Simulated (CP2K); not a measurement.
**A workflow on CH5BO2 (SMILES BC(O)O)**

Aim: a structure relaxation (PM6), then a geometry optimisation, then a band of images between two shapes (PM6) of CH5BO2. 

Program for the calculation: CP2K 2026.2.

### Step 1. The system as given

CH5BO2 has 9 atoms, charge 0, and is taken as a singlet. SMILES: `BC(O)O`. The run starts from this shape.

Bond lengths: B1–C2 1.587 Å, C2–O3 1.407 Å, C2–O4 1.407 Å, B1–H5 1.163 Å, B1–H6 1.162 Å, C2–H7 1.124 Å, O3–H8 0.967 Å, O4–H9 0.967 Å. Some angles: B1–C2–O3 113.6°, B1–C2–O4 113.6°, O3–C2–O4 111.7°, B1–C2–H7 101.1°, O3–C2–H7 108.1°, O4–C2–H7 108.0°, C2–B1–H5 118.2°, C2–B1–H6 118.3°, C2–O3–H8 110.4°, C2–O4–H9 110.3°.

### Step 2. A geometry optimisation at PM6 (run 1)

molecule.xyz reads:

```xyz
9

B      0.643960     0.991120    -0.797230
C     -0.158400    -0.090170     0.042020
O      0.275470    -1.410060    -0.180330
O     -0.234910     0.207390     1.415540
H      1.104740     0.667010    -1.814600
H      0.670710     2.084910    -0.404720
H     -1.188650     0.016790    -0.394960
H     -0.308640    -2.036430     0.268040
H     -0.804290    -0.430560     1.866240
```

calc.inp reads:

```
&GLOBAL
  PROJECT calc
  RUN_TYPE GEO_OPT
  PRINT_LEVEL LOW
&END GLOBAL

&FORCE_EVAL
  METHOD Quickstep
  &DFT
    CHARGE 0
    MULTIPLICITY 1
    &QS
      METHOD PM6
      EPS_DEFAULT 1.0E-10
      &SE
        &COULOMB
          CUTOFF [angstrom] 50
          RC_RANGE [angstrom] 0
        &END COULOMB
        &EXCHANGE
          CUTOFF [angstrom] 50
          RC_RANGE [angstrom] 0
        &END EXCHANGE
      &END SE
    &END QS
    &POISSON
      PERIODIC NONE
      POISSON_SOLVER ANALYTIC
    &END POISSON
    ! self-consistent field
    &SCF
      SCF_GUESS ATOMIC
      EPS_SCF 1.0E-07
      MAX_SCF 100
      ADDED_MOS 2
      &DIAGONALIZATION
        ALGORITHM STANDARD
      &END DIAGONALIZATION
      &MIXING
        METHOD DIRECT_P_MIXING
        ALPHA 0.4
      &END MIXING
    &END SCF
    ! extra output
    &PRINT
      &MOMENTS
        PERIODIC F
        REFERENCE COM
        MAX_MOMENT 1
      &END MOMENTS
      &MULLIKEN OFF
      &END MULLIKEN
      &HIRSHFELD OFF
      &END HIRSHFELD
    &END PRINT
  &END DFT
  ! structure
  &SUBSYS
    ! box in angstrom
    &CELL
      ABC [angstrom] 12.3 14.1 13.7
      PERIODIC NONE
    &END CELL
    &TOPOLOGY
      COORD_FILE_NAME molecule.xyz
      COORD_FILE_FORMAT XYZ
      &CENTER_COORDINATES
      &END CENTER_COORDINATES
    &END TOPOLOGY
  &END SUBSYS
&END FORCE_EVAL

! ionic moves
&MOTION
  &GEO_OPT
    OPTIMIZER LBFGS
    MAX_ITER 100
    MAX_FORCE 4.5E-04
    RMS_FORCE 3.0E-04
  &END GEO_OPT
  &PRINT
    &TRAJECTORY
      &EACH
        GEO_OPT 1
      &END EACH
    &END TRAJECTORY
    &FORCES ON
      &EACH
        GEO_OPT 1
      &END EACH
    &END FORCES
    &RESTART OFF
    &END RESTART
    &RESTART_HISTORY OFF
    &END RESTART_HISTORY
  &END PRINT
&END MOTION
```

Started as:

```bash
OMP_NUM_THREADS=1 cp2k.psmp -i calc.inp -o calc.out
```

Output:

```text
CP2K| version string:                                       CP2K version 2026.2
 CP2K| Input file name                                                  calc.inp

[... 125 lines left out ...]
 SE_DIPOLE| Derivative [a.u.]       0.00000000       0.00000000       0.00000000
[... 176 lines left out ...]
  Total energy [eV]:                                         -827.95856439475892
[... 109 lines left out ...]
 OPT| Convergence limit for maximum gradient                        0.0004500000
[... 130 lines left out ...]
 SE_DIPOLE| Derivative [a.u.]       0.00000000       0.00000000       0.00000000
[... 138 lines left out ...]
 OPT| Maximum step size is converged                                          NO
[... 137 lines left out ...]
 SE_DIPOLE| Dipole type                                             non-periodic
[... 120 lines left out ...]
 SE_DIPOLE| Derivative [a.u.]       0.00000000       0.00000000       0.00000000
[... 134 lines left out ...]
  *** SCF run converged in    10 steps ***
[... 98 lines left out ...]
 SE_DIPOLE| Derivative [a.u.]       0.00000000       0.00000000       0.00000000
[... 29 lines left out ...]
 -------------------------------------------------------------------------------
```

Run time: 0.42 s. Hardware: 1 thread of Arm Neoverse V2, shared host.

The path in brief:

```
step  energy from the first frame kept (eV)  largest force (eV/Å)
   1                                 0.0000                0.6808
   2                                -0.0175                0.4275
   3                                -0.0308                0.1535
   4                                -0.0379                0.2026
   5                                -0.0581                0.2668
   6                                -0.0636                0.3768
   7                                -0.0712                0.1612
   8                                -0.0745                0.1014
   9                                -0.0750                0.0684
  10                                -0.0752                0.0178
  11                                -0.0752                0.0142
  12                                -0.0752                0.0142
```

After the run. Bond lengths: B1–C2 1.600 Å, C2–O3 1.419 Å, C2–O4 1.419 Å, B1–H5 1.181 Å, B1–H6 1.181 Å, C2–H7 1.110 Å, O3–H8 0.973 Å, O4–H9 0.973 Å. Some angles: B1–C2–O3 106.7°, B1–C2–O4 106.7°, O3–C2–O4 109.1°, B1–C2–H7 113.5°, O3–C2–H7 110.3°, O4–C2–H7 110.3°, C2–B1–H5 116.8°, C2–B1–H6 116.8°, C2–O3–H8 113.0°, C2–O4–H9 113.0°.

### Step 3. A geometry optimisation at PM6 (run 2)

molecule.xyz reads:

```xyz
9

B     -1.682720     0.147352    -0.328578
C     -0.158400    -0.090170     0.042020
O      0.275470    -1.410060    -0.180330
O      0.714541     0.848727    -0.538840
H     -2.414540    -0.753153    -0.251525
H     -2.026365     1.228318    -0.582696
H     -0.174312     0.089682     1.151618
H     -0.308640    -2.036430     0.268040
H      1.615320     0.715352    -0.214630
```

job.inp reads:

```
&GLOBAL
    PROJECT job
    RUN_TYPE GEO_OPT
    PRINT_LEVEL LOW
&END GLOBAL

&FORCE_EVAL
    METHOD QUICKSTEP
    &DFT
        ! Quickstep
        &QS
            METHOD PM6
            EPS_DEFAULT 1.0E-10
            &SE
                &COULOMB
                    CUTOFF [angstrom] 50
                    RC_RANGE [angstrom] 0
                &END COULOMB
                &EXCHANGE
                    CUTOFF [angstrom] 50
                    RC_RANGE [angstrom] 0
                &END EXCHANGE
            &END SE
        &END QS
        ! cluster boundary conditions
        &POISSON
            PERIODIC NONE
            POISSON_SOLVER ANALYTIC
        &END POISSON
        &SCF
            SCF_GUESS ATOMIC
            EPS_SCF 1.0E-07
            MAX_SCF 100
            ADDED_MOS 2
            &DIAGONALIZATION
                ALGORITHM STANDARD
            &END DIAGONALIZATION
            &MIXING
                METHOD DIRECT_P_MIXING
                ALPHA 0.4
            &END MIXING
        &END SCF
        ! extra output
        &PRINT
            &MOMENTS
                PERIODIC F
                REFERENCE COM
                MAX_MOMENT 1
            &END MOMENTS
            &MULLIKEN OFF
            &END MULLIKEN
            &HIRSHFELD OFF
            &END HIRSHFELD
        &END PRINT
    &END DFT
    &SUBSYS
        ! vacuum box
        &CELL
            ABC 14 13.3 11.7
            PERIODIC NONE
        &END CELL
        &TOPOLOGY
            COORD_FILE_NAME molecule.xyz
            COORD_FILE_FORMAT XYZ
            &CENTER_COORDINATES
            &END CENTER_COORDINATES
        &END TOPOLOGY
    &END SUBSYS
&END FORCE_EVAL

&MOTION
    &GEO_OPT
        OPTIMIZER LBFGS
        MAX_ITER 100
        MAX_FORCE 4.5E-04
        RMS_FORCE 3.0E-04
    &END GEO_OPT
    ! extra output
    &PRINT
        &TRAJECTORY
            &EACH
                GEO_OPT 1
            &END EACH
        &END TRAJECTORY
        &FORCES ON
            &EACH
                GEO_OPT 1
            &END EACH
        &END FORCES
        &RESTART OFF
        &END RESTART
        &RESTART_HISTORY OFF
        &END RESTART_HISTORY
    &END PRINT
&END MOTION
```

Started as:

```bash
OMP_NUM_THREADS=1 cp2k.psmp -i job.inp > job.out 2>&1
```

Output:

```text
CP2K| version string:                                       CP2K version 2026.2
 CP2K| Input file name                                                   job.inp

[... 182 lines left out ...]
 SE_DIPOLE| Derivative [a.u.]       0.00000000       0.00000000       0.00000000
[... 372 lines left out ...]
  Heat of formation [kcal/mol]:                               -67.49738362320225
[... 312 lines left out ...]
 SE_DIPOLE| Derivative [a.u.]       0.00000000       0.00000000       0.00000000
[... 332 lines left out ...]
 OPT| Convergence limit for RMS step size                           0.0015000000
[... 362 lines left out ...]
 SE_DIPOLE| Dipole type                                             non-periodic
[... 323 lines left out ...]
  Step     Update method      Time    Convergence         Total energy    Change
[... 338 lines left out ...]
 SE_DIPOLE| Dipole type                                             non-periodic
[... 312 lines left out ...]
 OPT| Total energy [hartree]                                      -30.4351437632
[... 308 lines left out ...]
 SE_DIPOLE| Derivative [a.u.]       0.00000000       0.00000000       0.00000000
[... 29 lines left out ...]
 -------------------------------------------------------------------------------
```

Run time: 0.98 s. Hardware: 1 thread of Arm Neoverse V2, shared host.

Step by step:

```
step  energy from the first frame kept (eV)  largest force (eV/Å)
   1                                 0.0000                0.7393
   3                                -0.0536                0.3861
   5                                -0.0859                0.3144
   7                                -0.1069                0.2959
   9                                -0.1241                0.2320
  11                                -0.1435                0.2012
  13                                -0.1555                0.2304
  15                                -0.1652                0.2003
  17                                -0.1750                0.2447
  19                                -0.1849                0.4160
  21                                -0.2016                0.3262
  23                                -0.2224                0.6883
  25                                -0.2515                0.4120
  27                                -0.2818                0.4290
  29                                -0.3031                0.2909
  31                                -0.3158                0.4579
  33                                -0.3261                0.1935
  35                                -0.3356                0.2532
  37                                -0.3464                0.3551
  39                                -0.3534                0.1029
  41                                -0.3552                0.0570
  43                                -0.3562                0.0487
  45                                -0.3566                0.0301
  47                                -0.3569                0.0289
  49                                -0.3569                0.0134
```

After the run. Bond lengths: B1–C2 1.597 Å, C2–O3 1.417 Å, C2–O4 1.423 Å, B1–H5 1.181 Å, B1–H6 1.181 Å, C2–H7 1.112 Å, O3–H8 0.979 Å, O4–H9 0.982 Å. Some angles: B1–C2–O3 117.0°, B1–C2–O4 104.8°, O3–C2–O4 107.3°, B1–C2–H7 113.0°, O3–C2–H7 103.1°, O4–C2–H7 111.7°, C2–B1–H5 118.1°, C2–B1–H6 117.5°, C2–O3–H8 111.9°, C2–O4–H9 110.9°.

### Step 4. A band of images between two shapes at PM6 (band type CI-NEB, end cart set, images 5, spring 0.05 Eh/bohr^2) (run 3)

start.xyz reads:

```xyz
9

B      6.998286     8.025776     6.120656
C      6.053369     6.980638     6.878030
O      6.619415     5.695458     6.674084
O      6.114361     7.301350     8.259296
H      7.514530     7.653314     5.125866
H      7.064938     9.112784     6.577434
H      5.001311     6.998848     6.525459
H      6.129186     4.987216     7.126686
H      5.605239     6.686646     8.815622
```

end.xyz reads:

```xyz
9

B      5.824057     7.251306     5.358982
C      7.297508     7.028510     5.933216
O      7.734398     5.688600     6.079264
O      8.155917     7.651744     4.984378
H      5.135835     6.302572     5.211100
H      5.481586     8.363088     5.153028
H      7.434894     7.451420     6.952490
H      7.647008     5.182620     5.245580
H      9.098689     7.516452     5.222409
```

gas.inp reads:

```
&GLOBAL
 PROJECT_NAME gas
 RUN_TYPE BAND
 PRINT_LEVEL LOW
&END GLOBAL

&FORCE_EVAL
 METHOD Quickstep
 &DFT
  # Quickstep
  &QS
   METHOD PM6
   EPS_DEFAULT 1.0E-10
   &SE
    &COULOMB
     CUTOFF [angstrom] 50
     RC_RANGE [angstrom] 0
    &END COULOMB
    &EXCHANGE
     CUTOFF [angstrom] 50
     RC_RANGE [angstrom] 0
    &END EXCHANGE
   &END SE
  &END QS
  # no periodic images
  &POISSON
   PERIODIC NONE
   POISSON_SOLVER ANALYTIC
  &END POISSON
  &SCF
   SCF_GUESS ATOMIC
   EPS_SCF 1.0E-07
   MAX_SCF 100
   ADDED_MOS 2
   &DIAGONALIZATION
    ALGORITHM STANDARD
   &END DIAGONALIZATION
   &MIXING
    METHOD DIRECT_P_MIXING
    ALPHA 0.4
   &END MIXING
  &END SCF
  # extra output
  &PRINT
   &MULLIKEN OFF
   &END MULLIKEN
   &HIRSHFELD OFF
   &END HIRSHFELD
  &END PRINT
 &END DFT
 &SUBSYS
  &CELL
   ABC 14.1 14.1 13.8
   PERIODIC NONE
  &END CELL
  &TOPOLOGY
   COORD_FILE_NAME start.xyz
   COORD_FILE_FORMAT XYZ
  &END TOPOLOGY
 &END SUBSYS
&END FORCE_EVAL

&MOTION
 &BAND
  BAND_TYPE CI-NEB
  NUMBER_OF_REPLICA 5
  K_SPRING 0.05
  ROTATE_FRAMES T
  ALIGN_FRAMES T
  &CONVERGENCE_CONTROL
   MAX_FORCE 0.001
   RMS_FORCE 0.0007
   MAX_DR 0.005
   RMS_DR 0.003
  &END CONVERGENCE_CONTROL
  &CI_NEB
   NSTEPS_IT 5
  &END CI_NEB
  &OPTIMIZE_BAND
   OPT_TYPE DIIS
   &DIIS
    MAX_STEPS 60
    N_DIIS 3
    NO_LS T
    STEPSIZE 1.0
    MAX_STEPSIZE 2.0
   &END DIIS
  &END OPTIMIZE_BAND
  &REPLICA
   COORD_FILE_NAME start.xyz
  &END REPLICA
  &REPLICA
   COORD_FILE_NAME end.xyz
  &END REPLICA
  &PROGRAM_RUN_INFO
   INITIAL_CONFIGURATION_INFO T
  &END PROGRAM_RUN_INFO
  &CONVERGENCE_INFO ON
  &END CONVERGENCE_INFO
 &END BAND
 # extra output
 &PRINT
  &RESTART OFF
  &END RESTART
  &RESTART_HISTORY OFF
  &END RESTART_HISTORY
 &END PRINT
&END MOTION
```

Started as:

```bash
OMP_NUM_THREADS=1 cp2k.psmp -i gas.inp -o gas.out
```

Output:

```text
CP2K| version string:                                       CP2K version 2026.2
 CP2K| Input file name                                                   gas.inp

[... 181 lines left out ...]
 BAND TOTAL ENERGY [au]        =                             -152.09271473811992
[... 50 lines left out ...]
 BAND TOTAL ENERGY [au]        =                             -152.14481469979793
[... 50 lines left out ...]
 BAND TOTAL ENERGY [au]        =                             -152.15348409923837
[... 50 lines left out ...]
 BAND TOTAL ENERGY [au]        =                             -152.15521063912303
[... 50 lines left out ...]
 BAND TOTAL ENERGY [au]        =                             -152.15740156330156
[... 50 lines left out ...]
 BAND TOTAL ENERGY [au]        =                             -152.15793172127056
[... 50 lines left out ...]
 BAND TOTAL ENERGY [au]        =                             -152.15838922235753
[... 50 lines left out ...]
 BAND TOTAL ENERGY [au]        =                             -152.15891557446392
[... 8 lines left out ...]
 *******************************************************************************
 ***                           BAND TASK COMPLETED                           ***
 *******************************************************************************

 dump_neb_final: Band task converged, writing XYZ trajectory gladly:
  gas-FINAL-1.xyz

 dump_neb_final: Done!

 MEMORY| Estimated peak process memory [MiB]                                 146

 -------------------------------------------------------------------------------
 -                                                                             -
 -                                T I M I N G                                  -
 -                                                                             -
 -------------------------------------------------------------------------------
 SUBROUTINE                       CALLS  ASD         SELF TIME        TOTAL TIME
                                MAXIMUM       AVERAGE  MAXIMUM  AVERAGE  MAXIMUM
 CP2K                                 1  1.0    0.002    0.002    2.474    2.474
 neb                                  1  2.0    2.457    2.457    2.468    2.468
 -------------------------------------------------------------------------------

 -------------------------------------------------------------------------------
```

It took 2.6 s on 1 thread of Arm Neoverse V2, shared host.

### Step 5. Results

| quantity | value |
| --- | --- |
| run 1, PM6: total energy at the end | -30.42904 Eh |
| run 1, PM6: dipole moment | 2.27 D |
| run 1, PM6: heat of formation | -69.9 kcal/mol |
| run 2, PM6: total energy at the end | -30.43515 Eh |
| run 2, PM6: dipole moment | 0.55 D |
| run 2, PM6: heat of formation | -73.7 kcal/mol |

What this shows: The optimisation (run 1, PM6) took 11 steps. The optimisation (run 2, PM6) took 48 steps.
